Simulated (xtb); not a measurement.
# C2H7Ge (SMILES C[CH][GeH3]): GFN2-xTB, part 2 of 2

xtb 6.7.1.

### 3 The singlet cation at the same level

The input, input.inp:

```
$chrg 1
$spin 0
$end
```

The input, in.coord:

```
$coord angs
    -1.0436000     0.8071200    -0.7001400  C
    -0.4135600    -0.4652500    -0.2850700  C
     1.1774400    -0.5808800     0.7618900  Ge
    -1.2955800     0.7915400    -1.7639300  H
    -0.3909000     1.6554800    -0.5023000  H
    -1.9860700     0.9687400    -0.1655100  H
    -0.9513600    -1.3646400    -0.5472200  H
     1.7632800    -1.9507800     0.6815900  H
     0.9522600    -0.2842400     2.2191000  H
     2.1880900     0.4229100     0.3015900  H
$end
```

Command:

```console
xtb in.coord --gfn 2 --json --grad -I input.inp > run.log 2> xtb.err
```

The program printed:

```text
* xtb version 6.7.1
   ID    Z sym.   atoms
    1    6 C      1, 2
    2   32 Ge     3
    3    1 H      4-10

           -------------------------------------------------
          |                Calculation Setup                |
           -------------------------------------------------

          program call               : xtb in.coord --gfn 2 --json --grad -I input.inp
          coordinate file            : in.coord
          omp threads                :                     1

           -------------------------------------------------
          |                 G F N 2 - x T B                 |
           -------------------------------------------------

      * Hamiltonian:
        H0-scaling (s, p, d)           1.850000    2.230000    2.230000
        zeta-weighting                 0.500000
      * Dispersion:
        s8                             2.700000
        a1                             0.520000
        a2                             5.000000
        s9                             5.000000
      * Repulsion:
        kExp                           1.500000    1.000000
        rExp                           1.000000
      * Coulomb:
        alpha                          2.000000
        third order                    shell-resolved
        anisotropic                    true
        a3                             3.000000
        a5                             4.000000
        cn-shift                       1.200000
        cn-exp                         4.000000
        max-rad                        5.000000

          ...................................................
          :                      SETUP                      :
          :.................................................:
          :  # basis functions                  25          :
          :  # atomic orbitals                  24          :
          :  # shells                           14          :
          :  # electrons                        18          :
          :  max. iterations                   250          :
          :  Hamiltonian                  GFN2-xTB          :
          :  restarted?                      false          :
          :  GBSA solvation                  false          :
          :  PC potential                    false          :
          :  electronic temp.          300.0000000     K    :
          :  accuracy                    1.0000000          :
          :  -> integral cutoff          0.2500000E+02      :
          :  -> integral neglect         0.1000000E-07      :
          :  -> SCF convergence          0.1000000E-05 Eh   :
          :  -> wf. convergence          0.1000000E-03 e    :
          :  Broyden damping             0.4000000          :
          :  net charge                          1          :
          :  unpaired electrons                  0          :
          ...................................................

 iter      E             dE          RMSdq      gap      omega  full diag
   1     -9.0410011 -0.904100E+01  0.661E+00    2.78       0.0  T
   2     -8.4366324  0.604369E+00  0.102E+01    0.28       1.0  T
   3     -9.3100110 -0.873379E+00  0.363E+00    2.22       1.0  T
   4     -9.3377142 -0.277032E-01  0.306E+00    1.76       1.0  T
   5     -9.3189464  0.187678E-01  0.234E+00    1.06       1.0  T
   6     -9.3111734  0.777298E-02  0.205E+00    0.88       1.0  T
   7     -9.3373632 -0.261898E-01  0.925E-01    1.07       1.0  T
   8     -9.3416630 -0.429985E-02  0.447E-01    1.18       1.0  T
   9     -9.3427956 -0.113260E-02  0.176E-01    1.27       1.0  T
  10     -9.3429557 -0.160036E-03  0.441E-02    1.30       1.0  T
  11     -9.3429661 -0.103891E-04  0.130E-02    1.31       2.4  T
  12     -9.3429666 -0.497232E-06  0.331E-03    1.31       9.6  T
  13     -9.3429666 -0.652191E-07  0.192E-03    1.31      16.5  T
  14     -9.3429666 -0.110027E-07  0.122E-03    1.31      25.9  T
  15     -9.3429666 -0.661655E-08  0.248E-04    1.31     127.5  T
  16     -9.3429666 -0.242009E-09  0.197E-05    1.31    1607.8  T

   *** convergence criteria satisfied after 16 iterations ***

         #    Occupation            Energy/Eh            Energy/eV
      -------------------------------------------------------------
         1        2.0000           -0.8597347             -23.3946
       ...           ...                  ...                  ...
         3        2.0000           -0.7777875             -21.1647
         4        2.0000           -0.7251718             -19.7329
         5        2.0000           -0.7110425             -19.3485
         6        2.0000           -0.6925055             -18.8440
         7        2.0000           -0.6451434             -17.5552
         8        2.0000           -0.6353572             -17.2889
         9        2.0000           -0.6250048             -17.0072 (HOMO)
        10                         -0.5767905             -15.6953 (LUMO)
        11                         -0.3270426              -8.8993
        12                         -0.3124857              -8.5032
        13                         -0.3020668              -8.2197
        14                         -0.1890287              -5.1437
       ...                                ...                  ...
        24                          0.9179120              24.9777
      -------------------------------------------------------------
                  HL-Gap            0.0482143 Eh            1.3120 eV
             Fermi-level           -0.6008976 Eh          -16.3513 eV

 SCC (total)                   0 d,  0 h,  0 min,  0.006 sec
 SCC setup                      ...        0 min,  0.000 sec (  1.514%)
 Dispersion                     ...        0 min,  0.000 sec (  0.756%)
 classical contributions        ...        0 min,  0.000 sec (  0.491%)
 integral evaluation            ...        0 min,  0.001 sec ( 11.244%)
 iterations                     ...        0 min,  0.004 sec ( 59.756%)
 molecular gradient             ...        0 min,  0.001 sec ( 24.056%)
 printout                       ...        0 min,  0.000 sec (  1.956%)

         :::::::::::::::::::::::::::::::::::::::::::::::::::::
         ::                     SUMMARY                     ::
         :::::::::::::::::::::::::::::::::::::::::::::::::::::
         :: total energy              -9.226201586048 Eh    ::
         :: gradient norm              0.066792998667 Eh/a0 ::
         :: HOMO-LUMO gap              1.311978061170 eV    ::
         ::.................................................::
         :: SCC energy                -9.342963868329 Eh    ::
         :: -> isotropic ES            0.096179816489 Eh    ::
         :: -> anisotropic ES         -0.012392515996 Eh    ::
         :: -> anisotropic XC          0.010049600855 Eh    ::
         :: -> dispersion             -0.003262285736 Eh    ::
         :: repulsion energy           0.116762282282 Eh    ::
         :: add. restraining           0.000000000000 Eh    ::
         :: total charge               1.000000000000 e     ::
         :::::::::::::::::::::::::::::::::::::::::::::::::::::

           -------------------------------------------------
          |                Property Printout                |
           -------------------------------------------------

    * Orbital Energies and Occupations

         #    Occupation            Energy/Eh            Energy/eV
      -------------------------------------------------------------
         1        2.0000           -0.8597347             -23.3946
         2        2.0000           -0.8325125             -22.6538
         3        2.0000           -0.7777875             -21.1647
         4        2.0000           -0.7251718             -19.7329
         5        2.0000           -0.7110425             -19.3485
         6        2.0000           -0.6925055             -18.8440
         7        2.0000           -0.6451434             -17.5552
         8        2.0000           -0.6353572             -17.2889
         9        2.0000           -0.6250048             -17.0072 (HOMO)
        10                         -0.5767905             -15.6953 (LUMO)
        11                         -0.3270426              -8.8993
        12                         -0.3124857              -8.5032
        13                         -0.3020668              -8.2197
        14                         -0.1890287              -5.1437
        15                         -0.1759128              -4.7868
        16                         -0.1482326              -4.0336
        17                         -0.0462576              -1.2587
        18                         -0.0118517              -0.3225
        19                         -0.0038631              -0.1051
        20                          0.0049180               0.1338
       ...                                ...                  ...
        24                          0.9179120              24.9777
      -------------------------------------------------------------
                  HL-Gap            0.0482143 Eh            1.3120 eV
             Fermi-level           -0.6008976 Eh          -16.3513 eV

     #   Z          covCN         q      C6AA      α(0)
     1   6 C        3.759    -0.127    22.980     6.834
     2   6 C        2.799     0.051    26.835     8.486
     3  32 Ge       3.719     0.078   170.291    23.428
     4   1 H        0.924     0.181     1.203     1.715
     5   1 H        0.925     0.129     1.540     1.940
     6   1 H        0.924     0.203     1.081     1.626
     7   1 H        0.926     0.146     1.421     1.864
     8   1 H        0.940     0.089     1.885     2.147
     9   1 H        0.937     0.148     1.404     1.852
    10   1 H        0.939     0.101     1.778     2.085

 Mol. C6AA /au·bohr⁶  :        984.095796
 Mol. C8AA /au·bohr⁸  :      43076.264505
 Mol. α(0) /au        :         51.977763

Wiberg/Mayer (AO) data.
largest (>0.10) Wiberg bond orders for each atom

 ---------------------------------------------------------------------------
     #   Z sym  total        # sym  WBO       # sym  WBO       # sym  WBO
 ---------------------------------------------------------------------------
     1   6 C    3.978 --     2 C    1.289     5 H    0.961     4 H    0.857
                             6 H    0.812
     2   6 C    3.699 --     1 C    1.289     3 Ge   1.010     7 H    0.949
                             9 H    0.151
     3  32 Ge   3.482 --     2 C    1.010     8 H    0.841    10 H    0.810
                             9 H    0.744
     4   1 H    0.967 --     1 C    0.857
     5   1 H    0.983 --     1 C    0.961
     6   1 H    0.959 --     1 C    0.812
     7   1 H    0.979 --     2 C    0.949
     8   1 H    0.992 --     3 Ge   0.841
     9   1 H    0.978 --     3 Ge   0.744     2 C    0.151
    10   1 H    0.990 --     3 Ge   0.810
 ---------------------------------------------------------------------------

Topologies differ in total number of bonds
Writing topology from bond orders to xtbtopo.mol

molecular dipole:
                 x           y           z       tot (Debye)
 q only:       -0.200       0.020       0.107
   full:       -0.475      -0.006      -0.005       1.208
molecular quadrupole (traceless):
                xx          xy          yy          xz          yz          zz
 q only:        2.847      -3.546      -1.843       5.630      -2.352      -1.004
  q+dip:        2.105      -2.796      -1.339       5.376      -1.916      -0.766
   full:        2.396      -2.812      -2.303       4.988      -1.858      -0.093

           -------------------------------------------------
          | TOTAL ENERGY               -9.226201586048 Eh   |
          | GRADIENT NORM               0.066792998667 Eh/α |
          | HOMO-LUMO GAP               1.311978061170 eV   |
           -------------------------------------------------

------------------------------------------------------------------------
------------------------------------------------------------------------
 total:
 * wall-time:     0 d,  0 h,  0 min,  0.018 sec
 *  cpu-time:     0 d,  0 h,  0 min,  0.018 sec
 * ratio c/w:     1.000 speedup
 SCF:
 * wall-time:     0 d,  0 h,  0 min,  0.006 sec
 *  cpu-time:     0 d,  0 h,  0 min,  0.006 sec
 * ratio c/w:     1.000 speedup
```

Standard error:

```text
normal termination of xtb
```

It took 0.043 s on 1 thread of Intel Xeon Platinum 8259CL at 2.50GHz (Skylake/Cascade Lake), shared host.

### 4 Outcome

What follows sums up all 2 parts.

Level: GFN2-xTB.

```
                                          quantity          value
                      doublet C2H7Ge: total energy    -9.67949 Eh
                     doublet C2H7Ge: dipole moment         1.45 D
       doublet C2H7Ge: HOMO energy (partly filled)       -8.79 eV
                       doublet C2H7Ge: LUMO energy       -2.83 eV
                 doublet C2H7Ge: dispersion energy  -11.53 kJ/mol
          doublet C2H7Ge: largest force on an atom     0.006 eV/Å
    doublet C2H7Ge: mean polarisability (D4 model)     57.7 bohr³
                      singlet cation: total energy    -9.22620 Eh
                       singlet cation: HOMO energy      -17.01 eV
                       singlet cation: LUMO energy      -15.70 eV
                     singlet cation: HOMO–LUMO gap        1.31 eV
                 singlet cation: dispersion energy   -8.57 kJ/mol
          singlet cation: largest force on an atom     2.326 eV/Å
    singlet cation: mean polarisability (D4 model)     52.0 bohr³
vertical ionisation energy (to the singlet cation)      12.335 eV
```

**Reading.** Removing an electron at fixed nuclei costs 12.33 eV (284 kcal/mol). Only the singlet of the ionised species was computed; a triplet could lie lower. No empirical shift is applied, and without it xTB methods put this difference several eV too high.
